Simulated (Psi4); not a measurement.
# [C9H8BiF3NO2]+: r2SCAN-3c/def2-mTZVPP (density fitting, core potential), part 2 of 2

Psi4 1.11.

**3. The distorted shape, same level**

File c9h8bif3no2.py:

```python
import psi4

psi4.set_memory('3300 MB')
psi4.set_num_threads(1)
psi4.set_output_file('run.log', False)

molecule = psi4.geometry("""
1 1
Bi     1.342273     0.360153     1.396675
N      3.828886     1.054425     0.421934
C      3.849465    -0.212165     0.532269
C      2.861218    -0.688884    -0.372565
C      2.202686     0.576132    -0.838576
C      2.820957     1.330698    -0.467732
H      4.616517    -0.972546     1.217698
H      2.659037    -1.791973    -0.586135
H      1.571983     0.570591    -1.754242
H      2.900685     2.619185    -0.548654
O     -0.786100     1.484497     0.646408
C     -1.809239     1.182372     0.280441
C     -2.727580     2.310009    -0.027112
C     -2.033684    -0.114676     0.043101
C     -1.042659    -1.179186     0.317983
C     -1.662229    -2.528380    -0.020024
F     -2.018636    -3.413520     1.086386
F     -2.868900    -2.449870    -0.780764
F     -0.721313    -3.362866    -0.854365
O     -0.160714    -1.272541     0.978448
H     -2.292656     3.306688     0.303073
H     -2.991639     2.104911    -1.244675
H     -3.662001     1.913698     0.346563
H     -2.997732    -0.411749    -0.425761
""")

options = {'scf_type': 'mem_df'}
psi4.set_options(options)

e, wfn = psi4.gradient('r2scan-3c', return_wfn=True)
print('gradient / Eh bohr^-1')
print(e.np.round(6))
print(f'energy = {wfn.energy():.10f} Eh')
```

Started as:

```bash
$ python c9h8bif3no2.py
```

run.log:

```text
[-0.04079466 -0.06821268 -0.0423801 ]
 [-0.03722156  0.10864168 -0.01635037]
 [ 0.03332928  0.0775969  -0.01826533]
 [ 0.46260668  0.62007926  0.3460248 ]
 [-0.48728011 -0.73644366 -0.29603243]
 [ 0.04404554 -0.0521637   0.03922859]
 [ 0.00110571 -0.03344567  0.00124439]
 [ 0.0027415   0.00124712 -0.01999292]
 [ 0.01982033  0.07125035  0.01012986]
 [-0.28926837 -0.09387984 -0.11257634]
[... 9 lines of this table left out ...]
 [ 0.02080758  0.02461451  0.01251624]
 [-0.02011077 -0.02608366 -0.05771313]
 [ 0.01581619 -0.01937442 -0.01426583]
 [-0.02205684 -0.00085838 -0.00667163]]
/codemeta.json
    h
    h

    -----------------------------------------------------------------------

    Memory:     3.1 GiB
    Threads:    1
                ecpint, einsums, f̶o̶r̶t̶e̶, gauxc, gcp, g̶d̶m̶a̶, geometric, g̶p̶u̶_̶d̶f̶c̶c̶,
                i̶n̶t̶e̶g̶r̶a̶t̶o̶r̶x̶x̶, i̶p̶i̶, libefp, m̶d̶i̶, m̶p̶2̶d̶, m̶r̶c̶c̶, ooo,
                o̶p̶e̶n̶f̶e̶r̶m̶i̶o̶n̶p̶s̶i̶4̶, pcmsolver, p̶s̶i̶4̶f̶o̶c̶k̶c̶i̶, p̶s̶i̶x̶a̶s̶,
                p̶y̶e̶i̶n̶s̶u̶m̶s̶, r̶e̶s̶p̶, s̶i̶m̶i̶n̶t̶, s̶n̶s̶m̶p̶2̶,
                v̶2̶r̶d̶m̶_̶c̶a̶s̶s̶c̶f̶

gradient() will perform analytic gradient computation.

   => Loading Basis Set <=

    Name: DEF2-MTZVPP
    Role: ORBITAL
    Keyword: BASIS

    !!!  WARNING: ECP capability is in beta. Please check occupations closely.  !!!

   => R2SCAN3C: Empirical Dispersion <=

        a1 =       0.420000
        a2 =       5.650000
       alp =      16.000000
        s6 =       1.000000
        s8 =       0.000000
        s9 =       2.000000
        ga =       2.000000
        gc =       1.000000
        wf =       6.000000

         ---------------------------------------------------------
                                   SCF
                              RKS Reference
                        1 Threads,   3147 MiB Core
         ---------------------------------------------------------

  ==> Geometry <==

    Molecular point group: c1
    Full point group: C1

    Geometry (in Angstrom), charge = 1, multiplicity = 1:

       Center              X                  Y                   Z               Mass
    ------------   -----------------  -----------------  -----------------  -----------------
         BI           0.777521016870     0.515180358534     0.686421757728   208.980399100000
         N            3.264134016870     1.209452358534    -0.288319242272    14.003074004430
         C            3.284713016870    -0.057137641466    -0.177984242272    12.000000000000
         C            2.296466016870    -0.533856641466    -1.082818242272    12.000000000000
         C            1.637934016870     0.731159358534    -1.548829242272    12.000000000000
         C            2.256205016870     1.485725358534    -1.177985242272    12.000000000000
         H            4.051765016870    -0.817518641466     0.507444757728     1.007825032230
         H            2.094285016870    -1.636945641466    -1.296388242272     1.007825032230
         H            1.007231016870     0.725618358534    -2.464495242272     1.007825032230
         H            2.335933016870     2.774212358534    -1.258907242272     1.007825032230
[... 10 lines of this table left out ...]
         H           -2.857407983130     3.461715358534    -0.407180242272     1.007825032230
         H           -3.556390983130     2.259938358534    -1.954928242272     1.007825032230
         H           -4.226752983130     2.068725358534    -0.363690242272     1.007825032230
         H           -3.562483983130    -0.256721641466    -1.136014242272     1.007825032230

  Running in c1 symmetry.

  Rotational constants: A =      0.01963  B =      0.00851  C =      0.00714 [cm^-1]
  Rotational constants: A =    588.43194  B =    255.18696  C =    214.09624 [MHz]
  Nuclear repulsion = 1386.321992086285036

  Charge       = 1
  Multiplicity = 1
  Electrons    = 134
  Nalpha       = 67
  Nbeta        = 67

  ==> Algorithm <==

  SCF Algorithm Type is MEM_DF.
  DIIS enabled.
  MOM disabled.
  Fractional occupation disabled.
  Guess Type is SAD.
  Energy threshold   = 1.00e-08
  Density threshold  = 1.00e-08
  Integral threshold = 1.00e-12

  ==> Primary Basis <==

  Basis Set: DEF2-MTZVPP
    Blend: DEF2-MTZVPP
    Number of shells: 179
    Number of basis functions: 391
    Number of Cartesian functions: 415
    Spherical Harmonics?: true
    Max angular momentum: 2

  Core potential: DEF2-MTZVPP
    Number of shells: 4
    Number of ECP primitives: 18
    Number of ECP core electrons: 60
    Max angular momentum: 3

  ==> DFT Potential <==

   => LibXC <=

    Version 7.1.2

   => Composite Functional: R2SCAN3C <=

    Deriv               =              1
    GGA                 =           TRUE
    Meta                =           TRUE

    Exchange Hybrid     =          FALSE
    MP2 Hybrid          =          FALSE

   => Exchange Functionals <=

    1.0000   XC_MGGA_X_R2SCAN

   => Correlation Functionals <=

    1.0000   XC_MGGA_C_R2SCAN

   => LibXC Density Thresholds  <==

    XC_MGGA_C_R2SCAN:  1.00E-15
    XC_MGGA_X_R2SCAN:  1.00E-11

   => Molecular Quadrature <=

    Radial Scheme          =       TREUTLER
    Pruning Scheme         =           NONE
    Nuclear Scheme         =       TREUTLER

    Blocking Scheme        =         OCTREE
    BS radius alpha        =              1
    Pruning alpha          =              1
    Radial Points          =             75
    Spherical Points       =            302
    Total Points           =         502011
    Total Blocks           =           3678
    Max Points             =            256
    Max Functions          =            304
    Weights Tolerance      =       1.00E-15

   => Loading Basis Set <=

    Name: (DEF2-MTZVPP AUX)
    Role: JKFIT
    Keyword: DF_BASIS_SCF

  ==> Integral Setup <==

  DFHelper Memory: AOs need 1.454 GiB; user supplied 1.454 GiB.
  SCF_SUBTYPE=INCORE selected. In-core MEM_DF algorithm will be used.
  Using in-core AOs.

  ==> MemDFJK: Density-Fitted J/K Matrices <==

    J tasked:                   Yes
    K tasked:                    No
    wK tasked:                   No
    Memory [MiB]:              1489
    Algorithm:                 Core
    Schwarz Cutoff:           1E-12
    Mask sparsity (%):      20.2798
    Fitting Condition:        1E-10

   => Auxiliary Basis Set <=

  Basis Set: (DEF2-MTZVPP AUX)
    Blend: DEF2-UNIVERSAL-JKFIT
    Number of shells: 476
    Number of basis functions: 1532
    Number of Cartesian functions: 1880
    Spherical Harmonics?: true
    Max angular momentum: 6

  Cached 11.1% of DFT collocation blocks in 0.820 [GiB].

  Minimum eigenvalue in the overlap matrix is 2.7930143997E-05.
  Reciprocal condition number of the overlap matrix is 2.8175362932E-06.
    Using symmetric orthogonalization.

  ==> Pre-Iterations <==

  SCF Guess: Superposition of Atomic Densities via on-the-fly atomic UHF (no occupation information).

   -------------------------
    Irrep   Nso     Nmo
   -------------------------
     A        391     391
   -------------------------
    Total     391     391
   -------------------------

  ==> Iterations <==

                           Total Energy        Delta E     RMS |[F,P]|

   @DF-RKS iter SAD: -1065.82630603076041   -1.06583e+03   0.00000e+00
   @DF-RKS iter   1: -1064.92807321429723    8.98233e-01   4.63341e-03 ADIIS/DIIS
   @DF-RKS iter   2: -1057.83262876129447    7.09544e+00   9.46340e-03 ADIIS/DIIS
   @DF-RKS iter   3: -1065.67351458806661   -7.84089e+00   3.07531e-03 ADIIS/DIIS
   @DF-RKS iter   4: -1066.18323425074186   -5.09720e-01   1.90248e-03 ADIIS/DIIS
   @DF-RKS iter   5: -1066.33072578831184   -1.47492e-01   1.09490e-03 ADIIS/DIIS
   @DF-RKS iter   6: -1066.41450517993462   -8.37794e-02   4.94181e-04 ADIIS/DIIS
   @DF-RKS iter   7: -1066.43282677125421   -1.83216e-02   2.26383e-04 ADIIS/DIIS
   @DF-RKS iter   8: -1066.43614103463096   -3.31426e-03   8.21816e-05 DIIS
   @DF-RKS iter   9: -1066.43656178435185   -4.20750e-04   2.30550e-05 DIIS
   @DF-RKS iter  10: -1066.43659479323674   -3.30089e-05   6.23232e-06 DIIS
   @DF-RKS iter  11: -1066.43659713137504   -2.33814e-06   2.27455e-06 DIIS
   @DF-RKS iter  12: -1066.43659737439998   -2.43025e-07   1.34538e-06 DIIS
   @DF-RKS iter  13: -1066.43659751333303   -1.38933e-07   2.77823e-07 DIIS
   @DF-RKS iter  14: -1066.43659751916630   -5.83327e-09   9.23405e-08 DIIS
   @DF-RKS iter  15: -1066.43659751948394   -3.17641e-10   6.82640e-08 DIIS
   @DF-RKS iter  16: -1066.43659751979703   -3.13094e-10   1.01657e-08 DIIS
   @DF-RKS iter  17: -1066.43659751980340   -6.36646e-12   5.52302e-09 DIIS
  Energy and wave function converged.

  ==> Post-Iterations <==

   Electrons on quadrature grid:
      Ntotal   =  134.0001255060 ; deviation = 1.255e-04

    Orbital Energies [Eh]
    ---------------------

    Doubly Occupied:

       1A    -24.628692     2A    -24.624167     3A    -24.611371
       4A    -19.164442     5A    -19.117728     6A    -14.322489
       7A    -10.410661     8A    -10.300484     9A    -10.266153
      10A    -10.254510    11A    -10.253026    12A    -10.236960
      13A    -10.220074    14A    -10.184479    15A    -10.172656
      16A     -6.178277    17A     -3.921388    18A     -3.917002
      19A     -3.914287    20A     -1.326032    21A     -1.305168
      22A     -1.288598    23A     -1.284955    24A     -1.281239
      25A     -1.278447    26A     -1.273565    27A     -1.263313
      28A     -1.246533    29A     -1.242655    30A     -1.167942
[... 8 lines of this table left out ...]
      55A     -0.511936    56A     -0.504120    57A     -0.491636
      58A     -0.483906    59A     -0.478696    60A     -0.473773
      61A     -0.469140    62A     -0.464886    63A     -0.437245
      64A     -0.422315    65A     -0.406986    66A     -0.389569
      67A     -0.365487

    Virtual:

      68A     -0.301818    69A     -0.272617    70A     -0.256322
      71A     -0.231529    72A     -0.182778    73A     -0.130936
      74A     -0.124129    75A     -0.112954    76A     -0.103680
      77A     -0.094867    78A     -0.075348    79A     -0.058114
      80A     -0.054672    81A     -0.049745    82A     -0.044134
      83A     -0.036882    84A     -0.033967    85A     -0.016489
      86A     -0.009144    87A      0.004226    88A      0.011647
      89A      0.013731    90A      0.021739    91A      0.024202
      92A      0.036332    93A      0.040651    94A      0.049292
      95A      0.066222    96A      0.070866    97A      0.073472
[... 94 lines of this table left out ...]
     380A     22.442078   381A     31.803797   382A     35.345252
     383A     35.359157   384A     35.622905   385A     36.041690
     386A     43.554834   387A     43.658091   388A     57.006588
     389A     57.038582   390A     57.056097   391A    120.086343

    Final Occupation by Irrep:
              A
    DOCC [    67 ]
    NA   [    67 ]
    NB   [    67 ]

  @DF-RKS Final Energy: -1066.43659751980340

   => Energetics <=

    Nuclear Repulsion Energy =           1386.3219920862850358
    One-Electron Energy =               -4279.3348673206110107
    Two-Electron Energy =                1950.7731620841061613
    DFT Exchange-Correlation Energy =    -124.2040541410287773
    Empirical Dispersion Energy =           0.0071697714453929
    VV10 Nonlocal Energy =                  0.0000000000000000
    Total Energy =                      -1066.4365975198033993

Computation Completed

Properties will be evaluated at   0.000000,   0.000000,   0.000000 [a0]

Properties computed using the SCF density matrix

 Multipole Moments:

 ------------------------------------------------------------------------------------
     Multipole            Electronic (a.u.)      Nuclear  (a.u.)        Total (a.u.)
 ------------------------------------------------------------------------------------

 L = 1.  Multiply by 2.5417464519 to convert [e a0] to [Debye]
 Dipole X            :        118.3769366         -117.2828014            1.0941352
 Dipole Y            :         64.8112911          -63.0283068            1.7829842
 Dipole Z            :        111.1027115         -111.0259201            0.0767914
 Magnitude           :                                                    2.0933374

 ------------------------------------------------------------------------------------

	total time  =        207 seconds =       3.45 minutes

         ------------------------------------------------------------
                                   SCF GRAD
         ------------------------------------------------------------

  ==> Geometry <==

    Molecular point group: c1
    Full point group: C1

    Geometry (in Angstrom), charge = 1, multiplicity = 1:

       Center              X                  Y                   Z               Mass
    ------------   -----------------  -----------------  -----------------  -----------------
         BI           0.777521016870     0.515180358534     0.686421757728   208.980399100000
         N            3.264134016870     1.209452358534    -0.288319242272    14.003074004430
         C            3.284713016870    -0.057137641466    -0.177984242272    12.000000000000
         C            2.296466016870    -0.533856641466    -1.082818242272    12.000000000000
         C            1.637934016870     0.731159358534    -1.548829242272    12.000000000000
         C            2.256205016870     1.485725358534    -1.177985242272    12.000000000000
         H            4.051765016870    -0.817518641466     0.507444757728     1.007825032230
         H            2.094285016870    -1.636945641466    -1.296388242272     1.007825032230
         H            1.007231016870     0.725618358534    -2.464495242272     1.007825032230
         H            2.335933016870     2.774212358534    -1.258907242272     1.007825032230
[... 10 lines of this table left out ...]
         H           -2.857407983130     3.461715358534    -0.407180242272     1.007825032230
         H           -3.556390983130     2.259938358534    -1.954928242272     1.007825032230
         H           -4.226752983130     2.068725358534    -0.363690242272     1.007825032230
         H           -3.562483983130    -0.256721641466    -1.136014242272     1.007825032230

  Nuclear repulsion = 1386.321992086285036

  ==> Basis Set <==

  Basis Set: DEF2-MTZVPP
    Blend: DEF2-MTZVPP
    Number of shells: 179
    Number of basis functions: 391
    Number of Cartesian functions: 415
    Spherical Harmonics?: true
    Max angular momentum: 2

  Core potential: DEF2-MTZVPP
    Number of shells: 4
    Number of ECP primitives: 18
    Number of ECP core electrons: 60
    Max angular momentum: 3

  ==> DFJKGrad: Density-Fitted SCF Gradients <==

    Gradient:                    1
    J tasked:                  Yes
    K tasked:                   No
    wK tasked:                  No
    Integrals threads:           1
    Memory [MiB]:             2360
    Schwarz Cutoff:          1E-12
    Fitting Condition:       1E-10

   => Auxiliary Basis Set <=

  Basis Set: (DEF2-MTZVPP AUX)
    Blend: DEF2-UNIVERSAL-JKFIT
    Number of shells: 476
    Number of basis functions: 1532
    Number of Cartesian functions: 1880
    Spherical Harmonics?: true
    Max angular momentum: 6

  ==> DFT Potential <==

   => LibXC <=

    Version 7.1.2

   => Composite Functional: R2SCAN3C <=

    Deriv               =              1
    GGA                 =           TRUE
    Meta                =           TRUE

    Exchange Hybrid     =          FALSE
    MP2 Hybrid          =          FALSE

   => Exchange Functionals <=

    1.0000   XC_MGGA_X_R2SCAN

   => Correlation Functionals <=

    1.0000   XC_MGGA_C_R2SCAN

   => LibXC Density Thresholds  <==

    XC_MGGA_C_R2SCAN:  1.00E-15
    XC_MGGA_X_R2SCAN:  1.00E-11

   => Molecular Quadrature <=

    Radial Scheme          =       TREUTLER
    Pruning Scheme         =           NONE
    Nuclear Scheme         =       TREUTLER

    Blocking Scheme        =         OCTREE
    BS radius alpha        =              1
    Pruning alpha          =              1
    Radial Points          =             75
    Spherical Points       =            302
    Total Points           =         502011
    Total Blocks           =           3678
    Max Points             =            256
    Max Functions          =            304
    Weights Tolerance      =       1.00E-15

  -Total Gradient:
     Atom            X                  Y                   Z
    ------   -----------------  -----------------  -----------------
       1        0.016966642806     0.000079594761     0.005023834689
       2       -0.040794663514    -0.068212679928    -0.042380101972
       3       -0.037221561502     0.108641680139    -0.016350371179
       4        0.033329276954     0.077596899345    -0.018265331769
       5        0.462606680187     0.620079260912     0.346024797196
       6       -0.487280106582    -0.736443658827    -0.296032433368
       7        0.044045538066    -0.052163702822     0.039228593583
       8        0.001105707486    -0.033445669400     0.001244388242
       9        0.002741500924     0.001247124941    -0.019992920041
      10        0.019820327390     0.071250354999     0.010129855119
[... 10 lines of this table left out ...]
      21        0.020807577540     0.024614507004     0.012516237752
      22       -0.020110770537    -0.026083662762    -0.057713130681
      23        0.015816190209    -0.019374423937    -0.014265825571
      24       -0.022056840169    -0.000858378135    -0.006671632418

	total time  =         35 seconds =       0.58 minutes
```

Standard output:

```text
gradient / Eh bohr^-1
[[ 1.69670e-02  8.00000e-05  5.02400e-03]
 [-4.07950e-02 -6.82130e-02 -4.23800e-02]
 [-3.72220e-02  1.08642e-01 -1.63500e-02]
 [ 3.33290e-02  7.75970e-02 -1.82650e-02]
 [ 4.62607e-01  6.20079e-01  3.46025e-01]
 [-4.87280e-01 -7.36444e-01 -2.96032e-01]
 [ 4.40460e-02 -5.21640e-02  3.92290e-02]
 [ 1.10600e-03 -3.34460e-02  1.24400e-03]
 [ 2.74200e-03  1.24700e-03 -1.99930e-02]
 [ 1.98200e-02  7.12500e-02  1.01300e-02]
 [-2.89268e-01 -9.38800e-02 -1.12576e-01]
 [ 1.75361e-01  1.56970e-02  7.61550e-02]
 [ 2.15510e-02  2.29750e-02  6.38700e-02]
 [ 2.30920e-02  1.03149e-01  2.75040e-02]
 [ 3.32441e-01 -4.08230e-02  1.66258e-01]
 [ 4.75280e-02  1.07891e-01  4.71080e-02]
 [-2.63480e-02 -5.28620e-02  4.47070e-02]
 [-5.39640e-02  5.71900e-03 -2.82870e-02]
 [ 3.90560e-02 -4.58190e-02 -4.11860e-02]
 [-2.79909e-01  1.02450e-02 -1.85828e-01]
 [ 2.08080e-02  2.46150e-02  1.25160e-02]
 [-2.01110e-02 -2.60840e-02 -5.77130e-02]
 [ 1.58160e-02 -1.93740e-02 -1.42660e-02]
 [-2.20570e-02 -8.58000e-04 -6.67200e-03]]
energy = -1066.4365975198 Eh
```

Run time: 4.1 min. Hardware: 1 thread of Intel Xeon 6975P-C (Granite Rapids), shared host; peak memory 2.9 GiB.

**4. Outcome**

This closing draws on all 2 parts.

At r2SCAN-3c/def2-mTZVPP (density fitting, core potential):

```
                                 quantity           value
                first shape: total energy  -1066.89355 Eh
                 first shape: HOMO energy       -10.70 eV
                 first shape: LUMO energy        -6.95 eV
               first shape: HOMO–LUMO gap         3.74 eV
    first shape: largest force on an atom      1.340 eV/Å
            distorted shape: total energy  -1066.43660 Eh
             distorted shape: HOMO energy        -9.95 eV
             distorted shape: LUMO energy        -8.21 eV
           distorted shape: HOMO–LUMO gap         1.73 eV
distorted shape: largest force on an atom     47.892 eV/Å
   energy change with the atoms displaced       12.434 eV
```

What this shows: With the atoms displaced the energy rises by 12.43 eV (1200 kJ/mol). The first shape isn't relaxed at this level, so the change isn't measured from a minimum. The largest force (first shape) is 1.34 eV/Å: the shape isn't a stationary point for this species at this level.
